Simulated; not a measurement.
# WSe2 (bilayer, stacking AA' type, one sheet): optics inputs, tried as typed, part 2 of 3

Which of these optics inputs for WSe2 (bilayer, stacking AA' type, one sheet) end well? Each is run as it stands.

Plane waves, PAW; the settings change from run to run, as each input shows; one sheet in a cell with vacuum, so ε is a mean over the cell's height; no spin polarisation; no spin-orbit coupling unless a run is so named.

## Step 3: Try 2

input.yaml reads:

```yaml
crystal:
  lattice:
    - [3.2992626282, 0.0, 0.0]
    - [-1.6496313141, 2.8572452497, 0.0]
    - [0.0, 0.0, 44.8155508752]
  atoms:
    - { symbol: W, position: [0.3333333333, 0.6666666667, 0.2389424771] }
    - { symbol: Se, position: [0.6666666667, 0.3333333333, 0.2761147521] }
    - { symbol: Se, position: [0.6666666667, 0.3333333333, 0.2018037497] }
    - { symbol: W, position: [0.6666666667, 0.3333333333, 0.3858406495] }
    - { symbol: Se, position: [0.3333333333, 0.6666666667, 0.4229793769] }
    - { symbol: Se, position: [0.3333333333, 0.6666666667, 0.3486683745] }
  periodic: [true, true, false]
kpoints:
  mp_grid: { grid: [6, 6, 1] }
hamiltonian:
  xc: lda
scf:
  occupations: { method: fixed }
output:
  optics:
    e_range: [0.5, 15]
    de: 0.1
    sigma: 0.05
    scissors: 0.3
    scheme: gaussian
    bands: scf
  write_density: true
  write_potential: true
  elf: true
  volumetric_format: npy
```

On the command line:

```
> dft run input.yaml --threads 4 --pin off --max-ram 5529MiB --backend cpu --events-out ev --progress --plain --runs-dir out
```

Output:

```text
Warning: RAYON_NUM_THREADS=4 ignored (pool sized by the plan → 4); use --threads N
Engine: dft, x86_64-unknown-linux-gnu
Pseudopotentials: kind: paw
Pseudopotential: W, paw, valence charge 14, recommended cutoff 420 eV (normal), W.paw
Pseudopotential: Se, paw, valence charge 16, recommended cutoff 420 eV (normal), Se.paw
Functional definition: SPW92
  exchange = slater_x
  correlation = pw_c
Crystal: 6 atoms, lattice volume = 422.467 Å³
Basis set: ecut = 420 eV, 8429 PW (Γ)
Bands: 56, of which v1, the nominal top of the filled ones, is band 46 counted from 1 (45 counted from 0)
Symmetry: 12 space group operations
Space group: P-3m1 (ITA 164), of the structure as read, at distance tolerance 7.5e-5 Å
k-points: 7 of 36
Non-local potential: W, projectors of the file, l = 0: 3, l = 1: 2, l = 2: 2, l = 3: 1
Non-local potential: Se, projectors of the file, l = 0: 2, l = 1: 2, l = 2: 3, l = 3: 1
PAW form: soft (Blöchl's): semilocal exchange-correlation on the pseudo side does not see the compensation charge
PAW frozen core: W, regenerated for the run's functional, and the local potential with it (the file was generated under x = pbe(κ = 0.804, μ = 0.2195149727645171), c = pbe(β = 0.06672455060314922))
PAW frozen core: Se, regenerated for the run's functional, and the local potential with it (the file was generated under x = pbe(κ = 0.804, μ = 0.2195149727645171), c = pbe(β = 0.06672455060314922))
PAW one-centre angular grid: W, 590 points (default); XC on 64 Gauss nodes
PAW one-centre angular grid: Se, 590 points (default); XC on 64 Gauss nodes
Initial density: superposition of atomic densities (neutral atoms: chi_scale 0, normalization atom), corrected by the library's trained network
Initial wavefunctions: pseudopotential atomic-orbital guess
Functional: x = slater, c = lda
SCF iter   1: F=—  HF=-41796.187483 eV  |F-HF|=—  |Δ(HF+E_count)|=         —  Δρ=3.70e-3  dr2=8.75e-2  ethr=1.77e-3  ⟨swp⟩=6.6  Hψ=1603  notcnv=0  defer=51
preconditioner: auto → Resta (q_TF=auto, 2.116 Å⁻¹)  ε∞=2.5  [insulator: Δε(μ)=1.345 eV  Ē_g=8.823 eV  n_scr=30 (ndim 8)  ℏωp=10.8 eV  f_vac=0.700  ε∞_Penn≈2.5  vacuum switching on, ρ_ref=5.6e-3 e/Å³]
SCF iter   2: F=—  HF=-41796.194539 eV  |F-HF|=—  |Δ(HF+E_count)|=   7.06e-3  Δρ=2.62e-3  dr2=1.11e-1  ethr=9.52e-5  ⟨swp⟩=4.0  Hψ=873  notcnv=0  defer=56
SCF iter   3: F=—  HF=-41796.184641 eV  |F-HF|=—  |Δ(HF+E_count)|=   9.90e-3  Δρ=1.38e-3  dr2=1.13e-2  ethr=9.52e-5  ⟨swp⟩=3.1  Hψ=544  notcnv=0  defer=54
SCF iter   4: F=—  HF=-41796.185839 eV  |F-HF|=—  |Δ(HF+E_count)|=   1.20e-3  Δρ=8.20e-4  dr2=1.07e-2  ethr=1.23e-5  ⟨swp⟩=3.4  Hψ=635  notcnv=0  defer=56
SCF iter   5: F=—  HF=-41796.184746 eV  |F-HF|=—  |Δ(HF+E_count)|=   1.09e-3  Δρ=1.52e-4  dr2=1.07e-4  ethr=1.16e-5  ⟨swp⟩=2.9  Hψ=507  notcnv=0  defer=56
SCF iter   6: F=—  HF=-41796.184745 eV  |F-HF|=—  |Δ(HF+E_count)|=   7.76e-7  Δρ=5.44e-5  dr2=2.46e-5  ethr=1.17e-7  ⟨swp⟩=3.9  Hψ=790  notcnv=0  defer=56
SCF iter   7: F=—  HF=-41796.184746 eV  |F-HF|=—  |Δ(HF+E_count)|=   7.41e-7  Δρ=1.68e-5  dr2=2.08e-6  ethr=2.67e-8  ⟨swp⟩=3.0  Hψ=614  notcnv=0  defer=56
SCF iter   8: F=—  HF=-41796.184558 eV  |F-HF|=—  |Δ(HF+E_count)|=   1.89e-4  Δρ=6.09e-6  dr2=2.89e-7  ethr=2.26e-9  ⟨swp⟩=3.0  Hψ=758  notcnv=0  defer=52
SCF iter   9: F=—  HF=-41796.184558 eV  |F-HF|=—  |Δ(HF+E_count)|=   1.61e-8  Δρ=1.06e-6  dr2=3.36e-9  ethr=3.15e-10  ⟨swp⟩=3.1  Hψ=617  notcnv=0  defer=51
SCF iter  10: F=—  HF=-41796.184558 eV  |F-HF|=—  |Δ(HF+E_count)|=   4.05e-9  Δρ=2.28e-7  dr2=3.45e-10  ethr=3.65e-12  ⟨swp⟩=3.9  Hψ=911  notcnv=0  defer=46
SCF iter  11: F=—  HF=-41796.184558 eV  |F-HF|=—  |Δ(HF+E_count)|=  1.31e-10  Δρ=4.50e-8  dr2=1.63e-11  ethr=1.00e-12  ⟨swp⟩=3.0  Hψ=756  notcnv=0  defer=46
SCF iter  12: F=-41796.184558 eV  HF=-41796.184558 eV  |F-HF|=6.40e-10  |Δ(HF+E_count)|=  1.96e-10  Δρ=1.71e-8  dr2=1.99e-12  ethr=1.00e-12  ⟨swp⟩=20.4  Hψ=2296  notcnv=0
SCF 1 converged in 12 iterations: F = -41796.184558 eV  dr2 = 1.99e-12
Optics k sum: 0 of 7 k-points
[...]
NSCF: frozen V_eff on 1 k-points
NSCF: frozen V_eff on 1 k-points
NSCF: frozen V_eff on 1 k-points
WARN: The output density's exchange-correlation potential varies sharply where the density is thin. Do not read a vacuum level from v_tot or v_xc, or from such a field of the output density. On a cell that repeats whose density bears no net charge and no dipole along the vacuum's axis use v_es (v_loc + v_h of the components); under efield.dipole_correction with no amplitude use v_es + v_field, which holds any external_charges[].barrier, or the levels of the report's work_function block, which leave it out; under a non-zero efield.amplitude the vacuum is tilted and has no level; on a cell that repeats and bears such a dipole with no correction it is tilted too, and efield.dipole_correction with no amplitude gives each side of its ramp a level where efield: is served; in a cell that repeats whose density bears a net charge (total_charge, or a fill off its count) it is curved and has none; of a slab under crystal.periodic whose density bears no net charge use v_es, which has a level on each side, short of where the two are joined; of another it falls or rises all the way out and has none; of a slab beside external_charges read slab_vacuum_level instead, which it has where they leave it neutral. The grid or the basis barely resolves most such structure, and the values can differ between equally converged runs; as a rule a tighter scf.convergence.dr2_threshold does not remove it. Where the density itself ripples (under the LDA too) a higher basis.ecutwfc lessens it. The files hold the spikes' plane waves up to the density's cutoff. Files: v_tot_of_output_density and the like, and their columns of v_z.tsv (output.write_potential); v_xc_of_output_density and the like, and their columns of v_comp_z.tsv (output.write_potential_components). Measured: with its Gaussian average of σ = 0.25 Å subtracted twice, the exchange-correlation potential is over 0.1 eV at 206 of the grid points where the equally averaged density (valence and model cores) is under 1e-3 e/Å³, and 0.196 eV at the most among them, at an averaged density of 1.7e-5 e/Å³. The input density's (outcome.potential() and, of a run that writes arrays, v_tot and v_xc) is over 0.1 eV, so measured, at 206 points of its own thin density, 0.196 eV at the most. See output.write_potential in the manual, Limitations
SCF converged after 12 iterations
Free energy (F): -41796.184558 eV
Harris-Foulkes:  -41796.184558 eV  (|F-HF|=6.40e-10)
Internal energy: -41796.184558 eV  (E = F + TS)
E sigma→0 (E₀):  -41796.184558 eV
Fermi energy:    -5.259374 eV
--- Per-component energies (eV) ---
  E_band       = -3343.965502
  E_kinetic    = 1381.355179
  E_local      = -584673.264315  (includes V_loc(G=0)·N_el)
  E_nonlocal   = -2341.575207
  E_hartree    = 291286.223880
  E_xc         = -946.234313
  E_vxc        = -874.193437  (∫ρ·V_xc dr)
  E_paw        = -23928.348615  (= ΣΔE_a)
  E_vpaw       = 591.267418  (= ΣTr[D̂ρ^β])
  E_aug_tail   = -0.002543  (compensation charges beyond the density's cutoff)
  E_ewald      = 277416.225622
  E_core_change = 9.435755  (= ΣΔE_core)
  E_smearing   = -0.000000  (= −TS)
  E_closure    = -0.000000  (closes the sum)
  Σ components = -41796.184558   (vs F -41796.184558, Δ=0.00e0)
--- Band table (eV; the first three rows and the last of 7) ---
  k-point 0: bands = ["-79.2999", "-79.2999", "-53.0313", "-53.0313", "-53.0313", "-53.0313", "-53.0189", "-53.0189", "-53.0189", "-53.0189", "-53.0030", "-53.0030", "-53.0028", "-53.0028", "-52.9909", "-52.9907", "-52.9871", "-52.9871", "-52.9871", "-52.9871", "-52.9736", "-52.9736", "-43.5721", "-43.5721", "-43.4377", "-43.4377", "-43.4377", "-43.4377", "-20.2503", "-20.1477", "-19.0021", "-18.8333", "-11.8405", "-11.3478", "-8.0680", "-7.7603", "-7.7603", "-7.7537", "-7.7537", "-6.9795", "-6.6317", "-6.6317", "-6.6103", "-6.6103", "-5.8645", "-5.2594", "-2.4316", "-2.4316", "-2.4060", "-2.4060", "-2.2565", "-2.2565", "-2.1780", "-2.1780", "-0.9570", "-0.7420"]
  k-point 1: bands = ["-79.2974", "-79.2974", "-53.0313", "-53.0312", "-53.0302", "-53.0302", "-53.0189", "-53.0189", "-53.0178", "-53.0178", "-53.0034", "-53.0032", "-53.0031", "-53.0029", "-52.9904", "-52.9902", "-52.9875", "-52.9875", "-52.9873", "-52.9873", "-52.9731", "-52.9731", "-43.5601", "-43.5601", "-43.4957", "-43.4957", "-43.4511", "-43.4511", "-19.8496", "-19.7489", "-18.7960", "-18.6451", "-11.3382", "-10.8503", "-8.8321", "-8.8053", "-8.6103", "-8.0885", "-7.3826", "-7.3642", "-7.2217", "-7.1928", "-6.8112", "-6.4667", "-5.9842", "-5.7575", "-3.3578", "-3.0740", "-2.8978", "-2.7261", "-2.6377", "-2.6144", "-1.8602", "-1.7810", "-0.0248", "0.0078"]
  k-point 2: bands = ["-79.2925", "-79.2925", "-53.0313", "-53.0313", "-53.0281", "-53.0280", "-53.0189", "-53.0189", "-53.0157", "-53.0157", "-53.0041", "-53.0040", "-53.0034", "-53.0032", "-52.9893", "-52.9892", "-52.9883", "-52.9883", "-52.9876", "-52.9876", "-52.9720", "-52.9720", "-43.6099", "-43.6099", "-43.5361", "-43.5361", "-43.4779", "-43.4779", "-18.8855", "-18.8015", "-18.3108", "-18.2129", "-10.9439", "-10.7869", "-10.0800", "-9.7727", "-9.7126", "-9.5023", "-8.0703", "-8.0329", "-7.4410", "-7.1399", "-6.6458", "-6.6383", "-6.5777", "-6.5344", "-3.3901", "-3.1266", "-3.0522", "-3.0309", "-2.3237", "-1.8134", "-1.2216", "-1.0360", "0.4066", "0.7507"]
  k-point 6: bands = ["-79.2887", "-79.2887", "-53.0292", "-53.0292", "-53.0285", "-53.0285", "-53.0168", "-53.0168", "-53.0162", "-53.0162", "-53.0046", "-53.0043", "-53.0038", "-53.0038", "-52.9886", "-52.9886", "-52.9886", "-52.9886", "-52.9881", "-52.9881", "-52.9713", "-52.9713", "-43.6101", "-43.6101", "-43.5834", "-43.5833", "-43.5180", "-43.5180", "-17.9358", "-17.9358", "-17.8209", "-17.8209", "-10.8176", "-10.7335", "-10.6502", "-10.6502", "-9.7909", "-9.6722", "-9.1555", "-9.1555", "-8.6239", "-8.6239", "-7.6651", "-7.6651", "-5.4487", "-5.3408", "-3.8123", "-3.8123", "-2.8501", "-2.2922", "-1.8974", "-1.8974", "-0.5391", "-0.5391", "0.6190", "0.6190"]
```

Run time: 28 s. Hardware: 4 threads of Intel Xeon Platinum 8175M at 2.50GHz (Skylake/Cascade Lake), shared host; peak memory 1.1 GiB.

optics.tsv begins:

```
# eps_inf(xx yy zz) = 4.620408 4.620408 2.930757
# eps_inf_bands = summed_by_request
# eps_inf_summed_bands(xx yy zz) = 4.620408 4.620408 2.930757
# eps2_relative_error = 0.0047
# eps_inf_relative_error = 0.0037
# f_sum_n_eff(xx yy zz) = 27.120995 27.120995 26.859496 of n_electrons = 92.000000
# n_bands = 56
# valid_up_to_ev = 4.667357
# least_direct_gap_ev = 1.528558e0 at k(fractional) = 0.333333 0.333333 0.000000, k_point = 6, channel = 0, bands = 45 46 (counted from 0)
```

The dielectric function from optics.tsv (yy equals xx), one row in 2 (narrow peaks fall between the rows), cut at 4.6 eV, above which the bands summed leave lines out:

```csv
E (eV),ε₂ xx,ε₂ zz,ε₁ xx,ε₁ zz
1.50,0.00,0.00,5.69,3.12
1.70,0.00,0.00,6.37,3.19
1.90,1.42,0.00,7.45,3.28
2.10,2.12,0.00,6.38,3.40
2.30,1.91,0.01,6.65,3.56
2.50,2.31,0.02,8.71,3.85
2.70,6.85,0.89,5.86,3.97
2.90,4.88,0.53,5.62,4.17
3.10,7.32,1.10,5.66,3.97
3.30,6.62,1.21,1.38,3.84
3.50,4.25,1.19,3.50,3.72
3.70,6.87,1.39,1.46,3.61
3.90,4.32,0.96,1.03,3.82
4.10,4.34,1.24,2.08,4.20
4.30,4.45,2.12,1.84,4.38
4.50,6.63,1.34,0.48,4.27
```

Tallest peaks of ε₂ in the range shown (mean of the periodic axes): 6.9 at 2.70 eV, 7.3 at 3.10 eV, 6.9 at 3.70 eV.

(Part 2 of 3 ends here.)
